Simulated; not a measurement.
**PdS2: how the settings move a single-point run**

Question: which choices in the input matter for PdS2? The cell is built on a prototype (CdI2 type) and needn't be the phase found in nature.

Computed with an electronic-structure code (reference: DFT, HSE06, plane waves, PAW, unless a step's input says otherwise).

### Step 1. The starting structure

It takes space group P-3m1 (No. 164, trigonal). Conventional cell: a = 3.560 Å, b = 3.560 Å, c = 4.767 Å, α = 90.00°, β = 90.00°, γ = 120.00°. Pd (site symmetry -3m) is surrounded by 6 S at 2.40 Å. S (site symmetry 3m) has 3 Pd at 2.40 Å as nearest neighbours.

Structure file:

```
CELL_PARAMETERS angstrom
3.55977 0.00000 0.00000
-1.77989 3.08285 0.00000
0.00000 0.00000 4.76657
ATOMIC_POSITIONS crystal
Pd 0.00000 0.00000 0.00000
S 0.33333 0.66667 0.25825
S 0.66667 0.33333 0.74175
```

### Step 2. Reference

input.yaml

```yaml
crystal:
  lattice:
    - [3.5597704411, 0.0, 0.0]
    - [-1.7798852205, 3.0828516336, 0.0]
    - [0.0, 0.0, 4.7665702562]
  atoms:
    - { symbol: Pd, position: [0.0, 0.0, 0.0] }
    - { symbol: S, position: [0.3333333333, 0.6666666667, 0.2582536223] }
    - { symbol: S, position: [0.6666666667, 0.3333333333, 0.7417463777] }
kpoints:
  mp_grid: { grid: [6, 6, 2] }
hamiltonian:
  xc: hse06
scf:
  occupations: { method: fermi_dirac, width: 0.02 }
  n_extra_bands: 4
output:
  forces: true
  stress: true
  eigenvalues: true
```

Launch:

```
> dft run input.yaml --threads 4 --pin off --max-ram 3686MiB --backend cpu --events-out ev --progress --plain --runs-dir out
```

The log of the run (excerpt; [...] marks lines left out):

```text
Warning: output.stress: scf.convergence.dr2_threshold = 1e-7 eV (the SCF's general default) is looser than the 3e-10 eV advised for a printed stress (1e-10 eV for each atom of the cell: 3). What an SCF threshold leaves in a stress goes as its square root, and in the free energy as the [...]
Warning: output.stress: scf.exx.energy_threshold = 1e-6 eV is looser than the 3e-8 eV advised for a stress under a hybrid functional (1e-8 eV for each atom of the cell: 3). Every SCF of the exchange loop can meet its threshold on dr2 while the loop round them stops early: no threshold on [...]
Warning: RAYON_NUM_THREADS=4 ignored (pool sized by the plan → 4); use --threads N
scf.n_extra_bands = 4 over 15 filled bands (N_el = 30.0): the run solves 19 bands
[...]
Pseudopotentials: kind: paw
Pseudopotential: Pd, paw, valence charge 18, recommended cutoff 420 eV (normal), Pd.paw
Pseudopotential: S, paw, valence charge 6, recommended cutoff 420 eV (normal), S.paw
Functional definition: HSE06
[...]
Crystal: 3 atoms, lattice volume = 52.310 Å³
Basis set: ecut = 420 eV, 993 PW (Γ), exchange–correlation on 48×48×64 points (8 copies of the dense FFT grid, shifted against one another)
Bands: 19, of which v1, the nominal top of the filled ones, is band 15 counted from 1 (14 counted from 0)
Symmetry: 12 space group operations
Space group: P-3m1 (ITA 164), of the structure as read, at distance tolerance 3.7e-5 Å
k-points: 14 of 72
[...]
SCF iter   1: F=—  HF=-8777.462026 eV  |F-HF|=—  |Δ(HF+E_count)|=         —  Δρ=4.79e-3  dr2=1.18e-2  ethr=1.77e-3  ⟨swp⟩=10.4  Hψ=1222  notcnv=0
[...]
Frozen-core exchange: fock
[...]
SCF 2 stopped early in 6 iterations: F = -8780.759085 eV  dr2 = 4.90e-7
[...]
hybrid outer 1: dexx = +1.853e-2 eV, tail = 6.06e-5 eV
[...]
Frozen-core exchange: fock
[...]
SCF iter   5: F=-8780.759413 eV  HF=-8780.759413 eV  |F-HF|=3.71e-10  |Δ(HF+E_count)|=   2.26e-9  Δρ=1.65e-6  dr2=6.48e-10  ethr=4.08e-11  ⟨swp⟩=3.9  Hψ=619  notcnv=0  defer=4
[...]
hybrid outer 2: dexx = +1.031e-6 eV, tail = 6.12e-8 eV, Δε = 2.94e-3 eV (about 9.64e-5 eV left of the loop's levels), ΔF = 4.27e-4 eV/Å (tail 1.92e-4)
hybrid SCF converged: 2 outer / 11 inner (+7 warm-up), last move |dexx| = 1.03e-6 eV, tail = 6.12e-8 eV
Stability not checked: this state was not tested for a lower state beside it, because the functional holds exact exchange (a hybrid, or Hartree-Fock), whose exchange loop this test does not read (fock_operator; see scf.lower_state_search)
Free energy (F): -8780.759413 eV
Frozen-core exchange: fock
[...]
E sigma→0 (E₀):  -8780.758788 eV
Entropy (-TS):   -0.001250 eV (-0.417 meV/atom)
Fermi energy:    10.701724 eV
[...]
--- Forces (eV/Å), atoms counted from 1 ---
  atom   1  Pd     0.00000000    -0.00000000     0.00000000
  atom   2  S     -0.00000000     0.00000000    -0.37235072
  atom   3  S      0.00000000    -0.00000000     0.37235072
[...]
--- Stress (GPa, compression-positive) ---
       -1.762103       0.000000       0.000000
        0.000000      -1.762103       0.000000
        0.000000       0.000000      -0.226984
  P = ⅓ Tr σ = -1.2504 GPa (-12.504 kbar)
--- Band table (eV; the first three rows and the last of 14) ---
  k-point 0: bands = ["-80.3218", "-44.6691", "-44.6691", "-44.5730", "-6.2240", "-2.9468", "2.6559", "3.4588", "3.4588", "5.5097", "5.5097", "7.3568", "9.4149", "9.4149", "11.1643", "11.9021", "11.9021", "15.5820", "17.6140"]
[...]
```

Wall time 13 s (4 threads of Arm Neoverse N1, shared host); peak memory 0.8 GiB.

### Step 3. Changed: exchange pbe, correlation pbe, coeff 0.15, omega 0.1

input.yaml: that of step 2 with these lines changed.

```diff
@@ -12,3 +12,3 @@
 hamiltonian:
-  xc: hse06
+  xc: { exchange: pbe, correlation: pbe, exx: { coeff: 0.15, omega: 0.1 } }
 scf:
```

Launch:

```
> dft run input.yaml --threads 4 --pin off --max-ram 3686MiB --backend cpu --events-out ev --progress --plain --runs-dir out
```

The log of the run (excerpt; [...] marks lines left out):

```text
Warning: output.stress: scf.convergence.dr2_threshold = 1e-7 eV (the SCF's general default) is looser than the 3e-10 eV advised for a printed stress (1e-10 eV for each atom of the cell: 3). What an SCF threshold leaves in a stress goes as its square root, and in the free energy as the [...]
Warning: output.stress: scf.exx.energy_threshold = 1e-6 eV is looser than the 3e-8 eV advised for a stress under a hybrid functional (1e-8 eV for each atom of the cell: 3). Every SCF of the exchange loop can meet its threshold on dr2 while the loop round them stops early: no threshold on [...]
Warning: RAYON_NUM_THREADS=4 ignored (pool sized by the plan → 4); use --threads N
scf.n_extra_bands = 4 over 15 filled bands (N_el = 30.0): the run solves 19 bands
[...]
[... 3 set-up lines as earlier in the session ...]
Functional definition: unnamed
[...]
Crystal: 3 atoms, lattice volume = 52.310 Å³
Basis set: ecut = 420 eV, 993 PW (Γ), exchange–correlation on 48×48×64 points (8 copies of the dense FFT grid, shifted against one another)
[...]
hybrid outer 2: dexx = +3.295e-7 eV, tail = 4.49e-9 eV, Δε = 1.63e-3 eV (about 3.31e-5 eV left of the loop's levels), ΔF = 1.73e-3 eV/Å (tail 2.93e-4)
hybrid SCF converged: 2 outer / 16 inner (+7 warm-up), last move |dexx| = 3.29e-7 eV, tail = 4.49e-9 eV
Stability not checked: this state was not tested for a lower state beside it, because the functional holds exact exchange (a hybrid, or Hartree-Fock), whose exchange loop this test does not read (fock_operator; see scf.lower_state_search)
Free energy (F): -8779.419014 eV
Frozen-core exchange: fock
[...]
E sigma→0 (E₀):  -8779.418389 eV
Entropy (-TS):   -0.001250 eV (-0.417 meV/atom)
Fermi energy:    10.729479 eV
[...]
--- Forces (eV/Å), atoms counted from 1 ---
  atom   1  Pd     0.00000000     0.00000000    -0.00000000
  atom   2  S     -0.00000000     0.00000000    -0.23216665
  atom   3  S      0.00000000    -0.00000000     0.23216665
[...]
--- Stress (GPa, compression-positive) ---
        0.063717       0.000000       0.000000
        0.000000       0.063717       0.000000
        0.000000       0.000000       0.821669
  P = ⅓ Tr σ = 0.3164 GPa (3.164 kbar)
--- Band table (eV; the first three rows and the last of 14) ---
  k-point 0: bands = ["-78.3607", "-43.2573", "-43.2573", "-43.1622", "-5.5532", "-2.4016", "3.0746", "3.8169", "3.8169", "5.9693", "5.9693", "7.7178", "9.5238", "9.5238", "11.2645", "11.9341", "11.9341", "15.5317", "17.4703"]
[...]
```

Run time: 12 s. Hardware: 4 threads of Arm Neoverse N1, shared host; peak memory 0.8 GiB.

A change of functional puts the total energy on another scale; the pressure goes from -1.3 to 0.3 GPa and the largest force goes from 0.37 to 0.23 eV/Å. At this fixed cell a higher pressure means that this functional prefers a larger volume than the reference.

### Step 4. Changed: exchange pbe, correlation pbe, coeff 0.75, omega 0.5

input.yaml: that of step 2 with these lines changed.

```diff
@@ -12,3 +12,3 @@
 hamiltonian:
-  xc: hse06
+  xc: { exchange: pbe, correlation: pbe, exx: { coeff: 0.75, omega: 0.5 } }
 scf:
```

Launch:

```
> dft run input.yaml --threads 4 --pin off --max-ram 3686MiB --backend cpu --events-out ev --progress --plain --runs-dir out
```

The log of the run (excerpt; [...] marks lines left out):

```text
Warning: output.stress: scf.convergence.dr2_threshold = 1e-7 eV (the SCF's general default) is looser than the 3e-10 eV advised for a printed stress (1e-10 eV for each atom of the cell: 3). What an SCF threshold leaves in a stress goes as its square root, and in the free energy as the [...]
Warning: output.stress: scf.exx.energy_threshold = 1e-6 eV is looser than the 3e-8 eV advised for a stress under a hybrid functional (1e-8 eV for each atom of the cell: 3). Every SCF of the exchange loop can meet its threshold on dr2 while the loop round them stops early: no threshold on [...]
Warning: RAYON_NUM_THREADS=4 ignored (pool sized by the plan → 4); use --threads N
scf.n_extra_bands = 4 over 15 filled bands (N_el = 30.0): the run solves 19 bands
[...]
[... 4 set-up lines as earlier in the session ...]
[...]
Crystal: 3 atoms, lattice volume = 52.310 Å³
Basis set: ecut = 420 eV, 993 PW (Γ), exchange–correlation on 48×48×64 points (8 copies of the dense FFT grid, shifted against one another)
[...]
hybrid outer 4: dexx = +1.270e-8 eV, tail = 2.91e-9 eV, Δε = 2.94e-4 eV (about 4.80e-5 eV left of the loop's levels), ΔF = 3.31e-5 eV/Å (tail 2.54e-4)
hybrid SCF converged: 4 outer / 24 inner (+7 warm-up), last move |dexx| = 1.27e-8 eV, tail = 2.91e-9 eV
Stability not checked: this state was not tested for a lower state beside it, because the functional holds exact exchange (a hybrid, or Hartree-Fock), whose exchange loop this test does not read (fock_operator; see scf.lower_state_search)
Free energy (F): -8787.757487 eV
Frozen-core exchange: fock
[...]
E sigma→0 (E₀):  -8787.756862 eV
Entropy (-TS):   -0.001250 eV (-0.417 meV/atom)
Fermi energy:    10.607548 eV
[...]
--- Forces (eV/Å), atoms counted from 1 ---
  atom   1  Pd    -0.00000000     0.00000000     0.00000000
  atom   2  S     -0.00000000     0.00000000    -0.76018552
  atom   3  S      0.00000000    -0.00000000     0.76018552
[...]
--- Stress (GPa, compression-positive) ---
       -7.064894       0.000000       0.000000
       -0.000000      -7.064894       0.000000
        0.000000       0.000000      -3.194450
  P = ⅓ Tr σ = -5.7747 GPa (-57.747 kbar)
--- Band table (eV; the first three rows and the last of 14) ---
  k-point 0: bands = ["-88.8673", "-50.5160", "-50.5160", "-50.4394", "-8.2698", "-4.6468", "1.4239", "2.4047", "2.4047", "4.0555", "4.0555", "6.2168", "9.1056", "9.1056", "10.9362", "11.8695", "11.8695", "15.6893", "17.9819"]
[...]
```

Wall time 18 s (4 threads of Arm Neoverse N1, shared host); peak memory 0.82 GiB.

Total energies don't compare across a change of functional; the pressure goes from -1.3 to -5.8 GPa and the largest force goes from 0.37 to 0.76 eV/Å. At this fixed cell a lower pressure means that this functional prefers a smaller volume than the reference. Cost: 31 SCF cycles against 18, 18 s against 13 s.

### Step 5. Changing settings: ecutfock_ratio 2

input.yaml: that of step 2 with these lines changed.

```diff
@@ -16,2 +16,3 @@
   n_extra_bands: 4
+  exx: { ecutfock_ratio: 2 }
 output:
```

Launch:

```
> dft run input.yaml --threads 4 --pin off --max-ram 3686MiB --backend cpu --events-out ev --progress --plain --runs-dir out
```

The log of the run (excerpt; [...] marks lines left out):

```text
Warning: output.stress: scf.convergence.dr2_threshold = 1e-7 eV (the SCF's general default) is looser than the 3e-10 eV advised for a printed stress (1e-10 eV for each atom of the cell: 3). What an SCF threshold leaves in a stress goes as its square root, and in the free energy as the [...]
Warning: output.stress: scf.exx.energy_threshold = 1e-6 eV is looser than the 3e-8 eV advised for a stress under a hybrid functional (1e-8 eV for each atom of the cell: 3). Every SCF of the exchange loop can meet its threshold on dr2 while the loop round them stops early: no threshold on [...]
settings of this run that can trade accuracy for cost: scf.exx.ecutfock_ratio: 1 (norm-conserving) | under the files' recommended ratio and basis.ecutrho_ratio (paw). Do not mix this run's numbers with those of runs without the same settings; the input reference describes each key
Warning: RAYON_NUM_THREADS=4 ignored (pool sized by the plan → 4); use --threads N
scf.n_extra_bands = 4 over 15 filled bands (N_el = 30.0): the run solves 19 bands
[...]
[... 2 set-up lines as earlier in the session ...]
[...]
Stability not checked: this state was not tested for a lower state beside it, because the functional holds exact exchange (a hybrid, or Hartree-Fock), whose exchange loop this test does not read (fock_operator; see scf.lower_state_search)
Free energy (F): -8780.758371 eV
Frozen-core exchange: fock
[...]
E sigma→0 (E₀):  -8780.757746 eV
Entropy (-TS):   -0.001250 eV (-0.417 meV/atom)
Fermi energy:    10.701724 eV
[...]
--- Forces (eV/Å), atoms counted from 1 ---
  atom   1  Pd     0.00000000    -0.00000000     0.00000000
  atom   2  S     -0.00000000     0.00000000    -0.37235839
  atom   3  S      0.00000000    -0.00000000     0.37235839
[...]
--- Stress (GPa, compression-positive) ---
       -1.762341      -0.000000      -0.000000
       -0.000000      -1.762341       0.000000
       -0.000000       0.000000      -0.227304
  P = ⅓ Tr σ = -1.2507 GPa (-12.507 kbar)
--- Band table (eV; the first three rows and the last of 14) ---
  k-point 0: bands = ["-80.3222", "-44.6694", "-44.6694", "-44.5732", "-6.2240", "-2.9468", "2.6559", "3.4588", "3.4588", "5.5097", "5.5097", "7.3568", "9.4149", "9.4149", "11.1643", "11.9021", "11.9021", "15.5820", "17.6140"]
[...]
settings of this run that can trade accuracy for cost: scf.exx.ecutfock_ratio: 1 (norm-conserving) | under the files' recommended ratio and basis.ecutrho_ratio (paw). Do not mix this run's numbers with those of runs without the same settings; the input reference describes each key
```

Run time: 13 s. Hardware: 4 threads of Arm Neoverse N1, shared host; peak memory 0.76 GiB.

The run with the changed ecutfock ratio converges; its total energy is not set against the reference here.

### Step 6. Variant: exchange pbe, correlation pbe, coeff 0.4

input.yaml: that of step 2 with these lines changed.

```diff
@@ -12,3 +12,3 @@
 hamiltonian:
-  xc: hse06
+  xc: { exchange: pbe, correlation: pbe, exx: { coeff: 0.4 } }
 scf:
```

Launch:

```
> dft run input.yaml --threads 4 --pin off --max-ram 3686MiB --backend cpu --events-out ev --progress --plain --runs-dir out
```

The log of the run (excerpt; [...] marks lines left out):

```text
Warning: output.stress: scf.convergence.dr2_threshold = 1e-7 eV (the SCF's general default) is looser than the 3e-10 eV advised for a printed stress (1e-10 eV for each atom of the cell: 3). What an SCF threshold leaves in a stress goes as its square root, and in the free energy as the [...]
Warning: output.stress: scf.exx.energy_threshold = 1e-6 eV is looser than the 3e-8 eV advised for a stress under a hybrid functional (1e-8 eV for each atom of the cell: 3). Every SCF of the exchange loop can meet its threshold on dr2 while the loop round them stops early: no threshold on [...]
Warning: RAYON_NUM_THREADS=4 ignored (pool sized by the plan → 4); use --threads N
scf.n_extra_bands = 4 over 15 filled bands (N_el = 30.0): the run solves 19 bands
[...]
[... 4 set-up lines as earlier in the session ...]
[...]
Crystal: 3 atoms, lattice volume = 52.310 Å³
Basis set: ecut = 420 eV, 993 PW (Γ), exchange–correlation on 48×48×64 points (8 copies of the dense FFT grid, shifted against one another)
[...]
hybrid outer 5: dexx = +3.755e-8 eV, tail = 1.49e-9 eV, Δε = 2.91e-4 eV (about 2.87e-5 eV left of the loop's levels), ΔF = 3.94e-4 eV/Å (tail 1.91e-4)
hybrid SCF converged: 5 outer / 34 inner (+7 warm-up), last move |dexx| = 3.76e-8 eV, tail = 1.49e-9 eV
Stability not checked: this state was not tested for a lower state beside it, because the functional holds exact exchange (a hybrid, or Hartree-Fock), whose exchange loop this test does not read (fock_operator; see scf.lower_state_search)
Free energy (F): -8782.463919 eV
Frozen-core exchange: fock
[...]
E sigma→0 (E₀):  -8782.463294 eV
Entropy (-TS):   -0.001250 eV (-0.417 meV/atom)
Fermi energy:    11.104347 eV
[...]
--- Forces (eV/Å), atoms counted from 1 ---
  atom   1  Pd     0.00000000    -0.00000000     0.00000000
  atom   2  S     -0.00000000     0.00000000    -0.68032940
  atom   3  S     -0.00000000    -0.00000000     0.68032940
[...]
--- Stress (GPa, compression-positive) ---
       -5.209257      -0.000000      -0.000000
        0.000000      -5.209257       0.000000
       -0.000000       0.000000      -1.796149
  P = ⅓ Tr σ = -4.0716 GPa (-40.716 kbar)
--- Band table (eV; the first three rows and the last of 14) ---
  k-point 0: bands = ["-84.2501", "-47.7602", "-47.7602", "-47.6643", "-8.1227", "-4.6452", "1.0956", "2.0366", "2.0366", "3.9069", "3.9069", "5.9145", "8.5709", "8.5709", "11.3479", "12.4390", "12.4390", "16.3569", "18.5432"]
[...]
```

It took 17 s on 4 threads of Arm Neoverse N1, shared host; peak memory 0.81 GiB.

After a change of functional the difference of the totals has no physical meaning; the pressure goes from -1.3 to -4.1 GPa and the largest force goes from 0.37 to 0.68 eV/Å. At this fixed cell a lower pressure means that this functional prefers a smaller volume than the reference.

### Step 7. Changing settings: ecutwfc 750

input.yaml: that of step 2 with these lines changed.

```diff
@@ -20 +20,3 @@
   eigenvalues: true
+basis:
+  ecutwfc: 750
```

Launch:

```
> dft run input.yaml --threads 4 --pin off --max-ram 3686MiB --backend cpu --events-out ev --progress --plain --runs-dir out
```

The log of the run (excerpt; [...] marks lines left out):

```text
Warning: output.stress: scf.convergence.dr2_threshold = 1e-7 eV (the SCF's general default) is looser than the 3e-10 eV advised for a printed stress (1e-10 eV for each atom of the cell: 3). What an SCF threshold leaves in a stress goes as its square root, and in the free energy as the [...]
Warning: output.stress: scf.exx.energy_threshold = 1e-6 eV is looser than the 3e-8 eV advised for a stress under a hybrid functional (1e-8 eV for each atom of the cell: 3). Every SCF of the exchange loop can meet its threshold on dr2 while the loop round them stops early: no threshold on [...]
Warning: RAYON_NUM_THREADS=4 ignored (pool sized by the plan → 4); use --threads N
scf.n_extra_bands = 4 over 15 filled bands (N_el = 30.0): the run solves 19 bands
[...]
[... 4 set-up lines as earlier in the session ...]
[...]
Crystal: 3 atoms, lattice volume = 52.310 Å³
Basis set: ecut = 750 eV, 2415 PW (Γ), exchange–correlation on 64×64×90 points (8 copies of the dense FFT grid, shifted against one another)
[...]
hybrid outer 2: dexx = +7.923e-7 eV, tail = 3.90e-8 eV, Δε = 1.42e-3 eV (about 4.19e-5 eV left of the loop's levels), ΔF = 3.25e-4 eV/Å (tail 1.32e-4)
hybrid SCF converged: 2 outer / 11 inner (+7 warm-up), last move |dexx| = 7.92e-7 eV, tail = 3.90e-8 eV
Stability not checked: this state was not tested for a lower state beside it, because the functional holds exact exchange (a hybrid, or Hartree-Fock), whose exchange loop this test does not read (fock_operator; see scf.lower_state_search)
Free energy (F): -8780.774360 eV
Frozen-core exchange: fock
[...]
E sigma→0 (E₀):  -8780.773735 eV
Entropy (-TS):   -0.001250 eV (-0.417 meV/atom)
Fermi energy:    10.699963 eV
[...]
--- Forces (eV/Å), atoms counted from 1 ---
  atom   1  Pd     0.00000000     0.00000000     0.00000000
  atom   2  S      0.00000000     0.00000000    -0.37507811
  atom   3  S      0.00000000    -0.00000000     0.37507811
[...]
--- Stress (GPa, compression-positive) ---
       -1.786225       0.000000      -0.000000
        0.000000      -1.786225       0.000000
        0.000000       0.000000      -0.244287
  P = ⅓ Tr σ = -1.2722 GPa (-12.722 kbar)
--- Band table (eV; the first three rows and the last of 14) ---
  k-point 0: bands = ["-80.3337", "-44.6768", "-44.6768", "-44.5809", "-6.2249", "-2.9477", "2.6555", "3.4593", "3.4593", "5.5091", "5.5091", "7.3551", "9.4140", "9.4140", "11.1634", "11.9002", "11.9002", "15.5809", "17.6124"]
[...]
```

It took 31 s on 4 threads of Arm Neoverse N1, shared host; peak memory 1.8 GiB.

Changing the cutoff moves the energy by -5.0 meV/atom. More plane waves (750 against 420 eV) lower the energy, so the reference carries about that much basis error. Cost: 31 s against 13 s.

### Step 8. Comparison

| run | ending | energy change | pressure (GPa) | gap (eV) | force (eV/Å) | cycles | time |
| --- | --- | --- | --- | --- | --- | --- | --- |
| reference | converged | 0 | -1.3 | 0.00 | 0.37 | 18 | 13 s |
| 1: exchange pbe, correlation pbe, coeff 0.15, omega 0.1 | converged | not comparable | 0.3 | 0.00 | 0.23 | 23 | 12 s |
| 2: exchange pbe, correlation pbe, coeff 0.75, omega 0.5 | converged | not comparable | -5.8 | 0.00 | 0.76 | 31 | 18 s |
| 3: ecutfock_ratio 2 | converged | - | -1.3 | 0.00 | 0.37 | 18 | 13 s |
| 4: exchange pbe, correlation pbe, coeff 0.4 | converged | not comparable | -4.1 | 0.00 | 0.68 | 41 | 17 s |
| 5: ecutwfc 750 | converged | -5.0 meV/atom | -1.3 | 0.00 | 0.38 | 18 | 31 s |

Residual by cycle in the longest SCF loop of each run; runs are numbered as in the table. The quantity is the density residual dr2, in eV.

| cycle | reference | run 1 | run 2 | run 3 | run 4 | run 5 |
| --- | --- | --- | --- | --- | --- | --- |
| 1 | 0.0118 | 0.00618 | 2.0e-4 | 0.0118 | 1.2e-4 | 0.0119 |
| 2 | 6.0e-4 | 0.0024 | 5.7e-5 | 6.0e-4 | 4.0e-5 | 5.6e-4 |
| 3 | 6.7e-5 | 0.00401 | 6.7e-6 | 6.7e-5 | 2.3e-5 | 6.6e-5 |
| 4 | 4.7e-6 | 6.6e-4 | 9.7e-6 | 4.7e-6 | 4.8e-6 | 4.7e-6 |
| 5 | 1.7e-7 | 4.3e-4 | 7.2e-8 | 1.7e-7 | 4.8e-6 | 2.0e-7 |
| 6 | 3.2e-9 | 2.2e-5 | 1.5e-8 | 3.2e-9 | 9.0e-7 | 4.6e-9 |
| 7 | 2.2e-10 | 1.7e-5 | 7.4e-10 | 2.2e-10 | 9.4e-7 | 3.8e-10 |
| 8 | - | 6.4e-7 | 1.7e-10 | - | 8.8e-7 | - |
| 9 | - | - | - | - | 2.4e-7 | - |
| 10 | - | - | - | - | 3.1e-8 | - |
| 11 | - | - | - | - | 8.9e-10 | - |
| 12 | - | - | - | - | 1.8e-11 | - |

**Reading.** «ecutwfc 750» moves the energy by -5.0 meV/atom. Of the variants the dearest is «ecutwfc 750» (31 s), the cheapest «exchange pbe, correlation pbe, coeff 0.15, omega 0.1» (12 s), on a shared host.
